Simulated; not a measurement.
**Al3InAs4: a closer look at a trial structure**

The task, for Al3InAs4: get its elastic tensor and locate the band edges and the effective masses.

Computed with an electronic-structure code (DFT PBE, scalar-relativistic, plane waves, PAW, unless a step's input says otherwise).

1 further run of the same task is left out (set aside as unsound or not needed). Runs told in other sessions of the task aren't counted.

## Step 1: The system as given

It takes space group P-4m2 (No. 115, tetragonal). Conventional cell: a = 4.125 Å, b = 4.125 Å, c = 11.693 Å, α = 90.00°, β = 90.00°, γ = 90.00°. Around Al (site symmetry 2mm) lie 4 As at 2.48 to 2.50 Å. Al (site symmetry -4m2) is surrounded by 4 As at 2.50 Å. In (site symmetry -4m2) has 4 As at 2.64 Å in its first shell of neighbours. As (site symmetry 2mm) is surrounded by 4 Al at 2.50 Å. As (site symmetry 2mm) has 2 Al at 2.48 Å and 2 In at 2.64 Å in its first shell of neighbours.

Coordinates:

```cif
data_structure
_symmetry_space_group_name_H-M 'P-4m2'
_symmetry_Int_Tables_number 115
_cell_length_a 4.1252
_cell_length_b 4.1252
_cell_length_c 11.6931
_cell_angle_alpha 90.000
_cell_angle_beta 90.000
_cell_angle_gamma 90.000
_cell_volume 198.99
loop_
_atom_site_label
_atom_site_type_symbol
_atom_site_symmetry_multiplicity
_atom_site_Wyckoff_symbol
_atom_site_fract_x
_atom_site_fract_y
_atom_site_fract_z
_atom_site_occupancy
Al1 Al 2 e 0.00000 0.00000 0.74083 1
Al2 Al 1 c 0.50000 0.50000 0.50000 1
In1 In 1 b 0.50000 0.50000 0.00000 1
As1 As 2 g 0.50000 0.00000 0.62038 1
As2 As 2 g 0.50000 0.00000 0.14072 1
```

The cell was relaxed beforehand at this level, from a generated guess; it needn't be the stable form of this composition. At a tolerance of 0.02 Å it has space group P-4m2 (No. 115); it has 24.87 Å³/atom, an uncorrected energy of -0.41 eV/atom over the elements and, on its mesh, gap 1.03 eV.

## Step 2: Strained cells: the elastic tensor

Input file input.yaml:

```yaml
crystal:
  lattice:
    - [4.1250508324, 0.0, 0.0]
    - [0.0, 4.1250508324, 0.0]
    - [0.0, 0.0, 11.6943880648]
  atoms:
    - { symbol: Al, position: [0.0, 0.0, 0.7408271419] }
    - { symbol: Al, position: [0.5, 0.5, 0.5] }
    - { symbol: Al, position: [0.0, 0.0, 0.2591728581] }
    - { symbol: In, position: [0.5, 0.5, 0.0] }
    - { symbol: As, position: [0.5, 0.0, 0.6203829151] }
    - { symbol: As, position: [0.0, 0.5, 0.3796170849] }
    - { symbol: As, position: [0.5, 0.0, 0.1407335779] }
    - { symbol: As, position: [0.0, 0.5, 0.8592664221] }
basis:
  ecutwfc: 420
kpoints:
  mp_grid: { grid: [8, 8, 4] }
hamiltonian:
  xc: pbe
scf:
  occupations: { method: fixed }
output:
  forces: true
  stress: true
  eigenvalues: true
  polarization: {}
elastic:
  mode: relaxed_ion
  stencil: two_point
```

The run is started by

```
> dft run input.yaml --threads 4 --pin off --max-ram 8192MiB --backend cpu --events-out ev --progress --plain --runs-dir out
```

The log of the run:

```text
Warning: RAYON_NUM_THREADS=4 ignored (pool sized by the plan → 4); use --threads N
Engine: dft, x86_64-unknown-linux-gnu
Pseudopotentials: kind: paw
Pseudopotential: Al, paw, valence charge 3, recommended cutoff 420 eV (normal), Al.paw
Pseudopotential: In, paw, valence charge 13, recommended cutoff 420 eV (normal), In.paw
Pseudopotential: As, paw, valence charge 15, recommended cutoff 420 eV (normal), As.paw
Functional definition: PBE
  parameter kappa = 0.804
  parameter beta = 0.06672455060314922
  exchange = pbe_x(kappa = kappa, mu = beta*pi^2/3)
  correlation = pbe_c(beta = beta)
Crystal: 8 atoms, lattice volume = 198.992 Å³
Basis set: ecut = 420 eV, 3887 PW (Γ), exchange–correlation on 60×60×160 points (8 copies of the dense FFT grid, shifted against one another)
Bands: 50, of which v1, the nominal top of the filled ones, is band 41 counted from 1 (40 counted from 0)
Symmetry: 8 space group operations
Space group: P-4m2 (ITA 115), of the structure as read, at distance tolerance 5.8e-5 Å
k-points: 45 of 256 (time reversal used)
Non-local potential: Al, projectors of the file, l = 0: 2, l = 1: 2, l = 2: 1
Non-local potential: In, projectors of the file, l = 0: 2, l = 1: 2, l = 2: 2, l = 3: 2
Non-local potential: As, projectors of the file, l = 0: 2, l = 1: 2, l = 2: 3, l = 3: 1
PAW form: soft (Blöchl's): semilocal exchange-correlation on the pseudo side does not see the compensation charge
PAW one-centre angular grid: Al, 110 points (default); XC on 64 Gauss nodes
PAW one-centre angular grid: In, 590 points (default); XC on 64 Gauss nodes
PAW one-centre angular grid: As, 590 points (default); XC on 64 Gauss nodes
Initial density: superposition of atomic densities (neutral atoms: chi_scale 0, normalization atom), corrected by the library's trained network
Initial wavefunctions: pseudopotential atomic-orbital guess
Functional: x = pbe(κ = 0.804, μ = 0.2195149727645171), c = pbe(β = 0.06672455060314922)
SCF iter   1: F=—  HF=-26638.214394 eV  |F-HF|=—  |Δ(HF+E_count)|=         —  Δρ=1.88e-3  dr2=1.36e-2  ethr=1.77e-3  ⟨swp⟩=4.9  Hψ=7415  notcnv=0  defer=286
preconditioner: auto → Resta (q_TF=auto, 2.354 Å⁻¹)  ε∞=3.6  [insulator: Δε(μ)=1.025 eV  Ē_g=10.538 eV  n_scr=48 (ndim 8)  ℏωp=17.1 eV  f_vac=0.028  ε∞_Penn≈3.6]
SCF iter   2: F=—  HF=-26638.209698 eV  |F-HF|=—  |Δ(HF+E_count)|=   4.70e-3  Δρ=9.70e-4  dr2=3.46e-3  ethr=1.66e-5  ⟨swp⟩=2.1  Hψ=3623  notcnv=0  defer=315
SCF iter   3: F=—  HF=-26638.209241 eV  |F-HF|=—  |Δ(HF+E_count)|=   4.58e-4  Δρ=3.46e-4  dr2=4.05e-4  ethr=4.22e-6  ⟨swp⟩=2.1  Hψ=3139  notcnv=0  defer=315
SCF iter   4: F=—  HF=-26638.209219 eV  |F-HF|=—  |Δ(HF+E_count)|=   2.14e-5  Δρ=1.33e-4  dr2=5.50e-5  ethr=4.94e-7  ⟨swp⟩=3.0  Hψ=3961  notcnv=0  defer=274
SCF iter   5: F=—  HF=-26638.209346 eV  |F-HF|=—  |Δ(HF+E_count)|=   1.27e-4  Δρ=4.46e-5  dr2=6.48e-6  ethr=6.71e-8  ⟨swp⟩=2.0  Hψ=3044  notcnv=0  defer=168
SCF iter   6: F=—  HF=-26638.209350 eV  |F-HF|=—  |Δ(HF+E_count)|=   4.37e-6  Δρ=1.71e-5  dr2=7.11e-7  ethr=7.90e-9  ⟨swp⟩=2.0  Hψ=3944  notcnv=0  defer=153
SCF iter   7: F=—  HF=-26638.209351 eV  |F-HF|=—  |Δ(HF+E_count)|=   9.03e-7  Δρ=4.74e-6  dr2=4.39e-8  ethr=8.67e-10  ⟨swp⟩=2.0  Hψ=3944  notcnv=0  defer=153
SCF iter   8: F=—  HF=-26638.209351 eV  |F-HF|=—  |Δ(HF+E_count)|=   2.61e-8  Δρ=1.67e-6  dr2=6.75e-9  ethr=5.36e-11  ⟨swp⟩=2.0  Hψ=3944  notcnv=0  defer=153
SCF iter   9: F=—  HF=-26638.209351 eV  |F-HF|=—  |Δ(HF+E_count)|=   1.75e-8  Δρ=4.37e-7  dr2=7.61e-10  ethr=8.24e-12  ⟨swp⟩=2.0  Hψ=3494  notcnv=0  defer=153
SCF iter  10: F=—  HF=-26638.209351 eV  |F-HF|=—  |Δ(HF+E_count)|=  4.00e-10  Δρ=2.09e-7  dr2=1.15e-10  ethr=9.28e-13 (applied; sched 1.00e-12)  ⟨swp⟩=2.0  Hψ=3494  notcnv=0  defer=153
SCF iter  11: F=—  HF=-26638.209351 eV  |F-HF|=—  |Δ(HF+E_count)|=  3.02e-10  Δρ=6.55e-8  dr2=1.33e-11  ethr=1.40e-13 (applied; sched 1.00e-12)  ⟨swp⟩=2.0  Hψ=3494  notcnv=0  defer=153
SCF iter  12: F=—  HF=-26638.209351 eV  |F-HF|=—  |Δ(HF+E_count)|=  2.55e-11  Δρ=1.31e-8  dr2=6.84e-13  ethr=1.62e-14 (applied; sched 1.00e-12)  ⟨swp⟩=3.0  Hψ=3944  notcnv=0  defer=153
SCF iter  13: F=-26638.209351 eV  HF=-26638.209351 eV  |F-HF|=0.00e0  |Δ(HF+E_count)|=    0.00e0  Δρ=4.65e-9  dr2=5.58e-14  ethr=1.00e-12  ⟨swp⟩=12.6  Hψ=10818  notcnv=0
SCF 1 converged in 13 iterations: F = -26638.209351 eV  dr2 = 5.58e-14
[... 1 line left out ...]
Symmetry: 4 space group operations
k-points: 75 of 256 (time reversal used)
[... 17 lines left out ...]
SCF 2 converged in 13 iterations: F = -26638.209016 eV  dr2 = 3.85e-14
relax step   1: F+E_penalty+E_count = -26638.20901596 eV  Δ(F+E_penalty+E_count) = +0.000e0 eV  max|allowed force component| = 1.639e-2 eV/Å  Δτ_max = 0.0000 Å  (13 SCF iters, accepted)
[... from here on, the SCF cycles and remarks between the steps are left out, and one step in 2 is shown ...]
relax step   2: F+E_penalty+E_count = -26638.20905671 eV  Δ(F+E_penalty+E_count) = -4.075e-5 eV  max|allowed force component| = 1.259e-2 eV/Å  Δτ_max = 0.0020 Å  (10 SCF iters, accepted)
relax step   4: F+E_penalty+E_count = -26638.20906454 eV  Δ(F+E_penalty+E_count) = -9.020e-7 eV  max|allowed force component| = 1.359e-4 eV/Å  Δτ_max = 0.0003 Å  (9 SCF iters, accepted)
relax step   1: F+E_penalty+E_count = -26638.20902540 eV  Δ(F+E_penalty+E_count) = +0.000e0 eV  max|allowed force component| = 1.607e-2 eV/Å  Δτ_max = 0.0000 Å  (12 SCF iters, accepted)
relax step   3: F+E_penalty+E_count = -26638.20907156 eV  Δ(F+E_penalty+E_count) = -6.915e-6 eV  max|allowed force component| = 2.706e-3 eV/Å  Δτ_max = 0.0013 Å  (10 SCF iters, accepted)
relax step   5: F+E_penalty+E_count = -26638.20907244 eV  Δ(F+E_penalty+E_count) = -3.161e-9 eV  max|allowed force component| = 1.842e-5 eV/Å  Δτ_max = 0.0000 Å  (7 SCF iters, accepted)
relax step   2: F+E_penalty+E_count = -26638.20911531 eV  Δ(F+E_penalty+E_count) = -3.463e-7 eV  max|allowed force component| = 2.027e-3 eV/Å  Δτ_max = 0.0007 Å  (9 SCF iters, accepted)
relax step   4: F+E_penalty+E_count = -26638.20911604 eV  Δ(F+E_penalty+E_count) = -1.710e-10 eV  max|allowed force component| = 4.183e-5 eV/Å  Δτ_max = 0.0000 Å  (8 SCF iters, accepted)
relax step   2: F+E_penalty+E_count = -26638.20913022 eV  Δ(F+E_penalty+E_count) = -3.192e-7 eV  max|allowed force component| = 1.960e-3 eV/Å  Δτ_max = 0.0006 Å  (9 SCF iters, accepted)
relax step   1: F+E_penalty+E_count = -26638.20919452 eV  Δ(F+E_penalty+E_count) = +0.000e0 eV  max|allowed force component| = 1.519e-2 eV/Å  Δτ_max = 0.0000 Å  (12 SCF iters, accepted)
relax step   3: F+E_penalty+E_count = -26638.20924235 eV  Δ(F+E_penalty+E_count) = -5.161e-6 eV  max|allowed force component| = 5.748e-4 eV/Å  Δτ_max = 0.0009 Å  (8 SCF iters, accepted)
relax step   5: F+E_penalty+E_count = -26638.20924250 eV  Δ(F+E_penalty+E_count) = -1.048e-8 eV  max|allowed force component| = 5.354e-5 eV/Å  Δτ_max = 0.0001 Å  (7 SCF iters, accepted)
relax step   1: F+E_penalty+E_count = -26638.20919452 eV  Δ(F+E_penalty+E_count) = +0.000e0 eV  max|allowed force component| = 1.519e-2 eV/Å  Δτ_max = 0.0000 Å  (12 SCF iters, accepted)
relax step   3: F+E_penalty+E_count = -26638.20924235 eV  Δ(F+E_penalty+E_count) = -5.161e-6 eV  max|allowed force component| = 5.748e-4 eV/Å  Δτ_max = 0.0009 Å  (8 SCF iters, accepted)
relax step   5: F+E_penalty+E_count = -26638.20924250 eV  Δ(F+E_penalty+E_count) = -1.047e-8 eV  max|allowed force component| = 5.354e-5 eV/Å  Δτ_max = 0.0001 Å  (7 SCF iters, accepted)
relax step   1: F+E_penalty+E_count = -26638.20929529 eV  Δ(F+E_penalty+E_count) = +0.000e0 eV  max|allowed force component| = 3.348e-5 eV/Å  Δτ_max = 0.0000 Å  (10 SCF iters, accepted)
relax step   1: F+E_penalty+E_count = -26638.20929529 eV  Δ(F+E_penalty+E_count) = +0.000e0 eV  max|allowed force component| = 3.348e-5 eV/Å  Δτ_max = 0.0000 Å  (10 SCF iters, accepted)
[... 11 lines left out ...]
SCF 40 converged in 10 iterations: F = -26638.209295 eV  dr2 = 1.32e-15
NSCF: frozen V_eff on 66 k-points
NSCF: frozen V_eff on 48 k-points
SCF converged after 13 iterations
Free energy (F): -26638.209351 eV
Harris-Foulkes:  -26638.209351 eV  (|F-HF|=0.00e0)
Internal energy: -26638.209351 eV  (E = F + TS)
E sigma→0 (E₀):  -26638.209351 eV
Fermi energy:    6.412531 eV
--- Per-component energies (eV) ---
  E_band       = -1147.492397
  E_kinetic    = 722.694718
  E_local      = -10085.038286  (includes V_loc(G=0)·N_el)
  E_nonlocal   = -2283.557598
  E_hartree    = 5194.692626
  E_xc         = -649.732520
  E_vxc        = -501.187416  (∫ρ·V_xc dr)
  E_paw        = -12899.873242  (= ΣΔE_a)
  E_vpaw       = 610.210884  (= ΣTr[D̂ρ^β])
  E_aug_tail   = 0.000055  (compensation charges beyond the density's cutoff)
  E_ewald      = -6637.395104
  E_smearing   = -0.000000  (= −TS)
  E_closure    = 0.000000  (closes the sum)
  Σ components = -26638.209351   (vs F -26638.209351, Δ=0.00e0)
--- Forces (eV/Å), atoms counted from 1 ---
  atom   1  Al    -0.00000000    -0.00000000    -0.00003502
  atom   2  Al    -0.00000000    -0.00000000     0.00000000
  atom   3  Al    -0.00000000     0.00000000     0.00003502
  atom   4  In    -0.00000000    -0.00000000     0.00000000
  atom   5  As     0.00000000     0.00000000     0.00000238
  atom   6  As     0.00000000     0.00000000    -0.00000238
  atom   7  As     0.00000000     0.00000000    -0.00000121
  atom   8  As     0.00000000     0.00000000     0.00000121
  max |Σ_I F_I| component: 5.02e-16 eV/Å
--- Stress (GPa, compression-positive) ---
       -0.000146       0.000000       0.000000
        0.000000      -0.000146       0.000000
        0.000000       0.000000       0.000268
  P = ⅓ Tr σ = -0.0000 GPa (-0.000 kbar)
--- Band table (eV; the first three rows and the last of 45) ---
[... 4 lines left out ...]
--- Elastic constants: 4 strain directions × 2 members + reference (group order 8) ---
  dense FFT box of the reference and of every strained cell: 30×30×80
  strains applied: 11, 33, 23, 12; error gains: componentwise 1.00 (the most a stress slope's error grows in a printed constant), spectral 1.41 (1 for all six strains in a standard setting)
  C = ∂σ_k/∂η_j (tension-positive GPa; Voigt order 11 22 33 23 13 12):
       116.509     24.494     45.918     -0.000      0.000      0.000
        24.494    116.509     45.918     -0.000      0.000      0.000
        45.919     45.919     93.600      0.000      0.000      0.000
         0.000     -0.000      0.000     45.222      0.000     -0.000
         0.000     -0.000      0.000      0.000     45.222      0.000
         0.000     -0.000      0.000      0.000     -0.000     24.515
  reference stress σ⁰ (GPa):      0.000      0.000     -0.000     -0.000     -0.000     -0.000
  C* (energy form; C + prestress term) asymmetry max|C*_kj − C*_jk| = 1.572e-4 GPa — a small one proves nothing (zero by symmetry where the batch's group is 432, −43m or m−3m); a large one is finite-difference/SCF noise where every solve meets its electron count
  moduli (Voigt/Reuss/Hill, GPa): K = 62.14/62.14/62.14   G = 37.01/33.72/35.37   E = 89.18   ν = 0.261
  mechanically stable: yes (min eigenvalue of sym C = 24.51 GPa)
  e, the proper piezoelectric tensor (elastic.mode: relaxed_ion; C/m²; rows x y z; Voigt order 11 22 33 23 13 12):
      -0.00000    0.00000    0.00000    0.00000    0.13467    0.00000
       0.00000    0.00000   -0.00000   -0.13467    0.00000    0.00000
       0.11430   -0.11430    0.00000    0.00000    0.00000    0.00000
  ±, each entry's uncertainty from the finite density of the strings (C/m²), an estimate: the size of the correction for it that the entry includes:
       0.00000    0.00000    0.00000    0.00000    0.00608    0.00000
       0.00000    0.00000    0.00000    0.00608    0.00000    0.00000
       0.00342    0.00342    0.00000    0.00000    0.00000    0.00000
  the group's symmetry takes up to 2.2e-8 C/m² out of the measured responses: error of the strings' finite density and of the mesh across them, as far as it breaks the symmetry (raise kpoints.mp_grid and any string_points); the largest step of a string from the reference is 0.016 rad
  strain η (Voigt 11):  stress-route row diagonal C_11 = 116.51 GPa, energy-path curvature d²(F+E_count+ΔE)/dδ²/Ω₀ = 116.51 GPa
         δ    σ_11 (GPa)             F (eV)   n_scf  n_hpsi   n_pw
    -2.000e-3      -0.2340      -26638.2090645      10   58009   3914   relax 5 steps, max|allowed force component| 1.80e-5 eV/Å
     2.000e-3       0.2321      -26638.2090724      10   57996   3932   relax 5 steps, max|allowed force component| 1.84e-5 eV/Å
  strain η (Voigt 33):  stress-route row diagonal C_33 = 93.60 GPa, energy-path curvature d²(F+E_count+ΔE)/dδ²/Ω₀ = 93.59 GPa
         δ    σ_33 (GPa)             F (eV)   n_scf  n_hpsi   n_pw
    -2.000e-3      -0.1878      -26638.2091160      10   34674   3910   relax 4 steps, max|allowed force component| 4.18e-5 eV/Å
     2.000e-3       0.1866      -26638.2091309      10   34737   3932   relax 3 steps, max|allowed force component| 4.77e-5 eV/Å
  strain η (Voigt 23):  stress-route row diagonal C_44 = 45.22 GPa, energy-path curvature d²(F+E_count+ΔE)/dδ²/Ω₀ = 45.22 GPa
         δ    σ_23 (GPa)             F (eV)   n_scf  n_hpsi   n_pw
    -2.000e-3      -0.0904      -26638.2092425      10   69273   3914   relax 6 steps, max|allowed force component| 7.83e-6 eV/Å
     2.000e-3       0.0904      -26638.2092425      10   69273   3914   relax 6 steps, max|allowed force component| 7.83e-6 eV/Å
  strain η (Voigt 12):  stress-route row diagonal C_66 = 24.51 GPa, energy-path curvature d²(F+E_count+ΔE)/dδ²/Ω₀ = 24.52 GPa
         δ    σ_12 (GPa)             F (eV)   n_scf  n_hpsi   n_pw
    -2.000e-3      -0.0490      -26638.2092953      10   48594   3914   relax 1 steps, max|allowed force component| 3.35e-5 eV/Å
     2.000e-3       0.0490      -26638.2092953      10   48592   3914   relax 1 steps, max|allowed force component| 3.35e-5 eV/Å
--- Formal polarisation (Berry phase): one branch of a lattice of values; only differences between neighbouring runs are physical ---
  axis  mesh            electronic          ionic      p = total  spread (rad)  least overlap  resolved gap  δp at fixed H ≤   (phases in cycles; p mod 1; gap in eV; gap and δp judge the states as solved, not the mesh's step, its correction or the SCF's stop)
  b1    8×8×4          -1.00000000    23.00000000    22.00000000      0.000000         0.8286        1.0339           1.1e-5
  b2    8×8×4           1.00000000    23.00000000    24.00000000      0.000000         0.8286        1.0339           1.1e-5
  b3    8×8×4           0.00000000    34.50000000    34.50000000      0.174862         0.8711        1.0339           5.2e-6
  quantum along a1:   0.02072971 e/Å² =    33.212655 µC/cm²
  quantum along a2:   0.02072971 e/Å² =    33.212655 µC/cm²
  quantum along a3:   0.05876806 e/Å² =    94.156820 µC/cm²
  P = (  0.45605359,   0.49751300,   2.02749824) e/Å² = (  730.678399,   797.103708,  3248.410305) µC/cm²  (mod the quanta)
```

Wall time 9.5 min (4 threads of Intel Xeon Platinum 8375C at 2.90GHz (Ice Lake), shared host); peak memory 1.4 GiB.

What follows for a polycrystal (Hill averages; density 4.134 g/cm³):

| quantity | value |
| --- | --- |
| bulk modulus B | 62.1 GPa |
| shear modulus G | 35.4 GPa |
| B/G | 1.76 |
| universal anisotropy index | 0.49 |
| sound speeds v_l, v_t | 5142, 2925 m/s |
| Debye temperature Θ | 332 K |

Young's modulus by Cartesian direction:

```csv
direction,E (GPa)
"(1, 0, 0)",94
"(0, 1, 0)",94
"(0, 0, 1)",64
"(1, 1, 0)",65
"(1, 0, 1)",105
"(0, 1, 1)",105
"(1, 1, 1)",89
```

Proper relaxed-ion piezoelectric tensor e (C/m²; columns xx yy zz yz xz xy; signs follow the cell's orientation):

```
x    0.000  0.000  0.000  0.000  0.135  0.000
y    0.000  0.000  0.000 -0.135  0.000  0.000
z    0.114 -0.114  0.000  0.000  0.000  0.000
```

Strain coefficients d = e·C⁻¹ (pC/N):

```
x    0.00  0.00  0.00  0.00  2.98  0.00
y    0.00  0.00  0.00 -2.98  0.00  0.00
z    1.24 -1.24  0.00  0.00  0.00  0.00
```

(Part 1 of 2 ends here.)
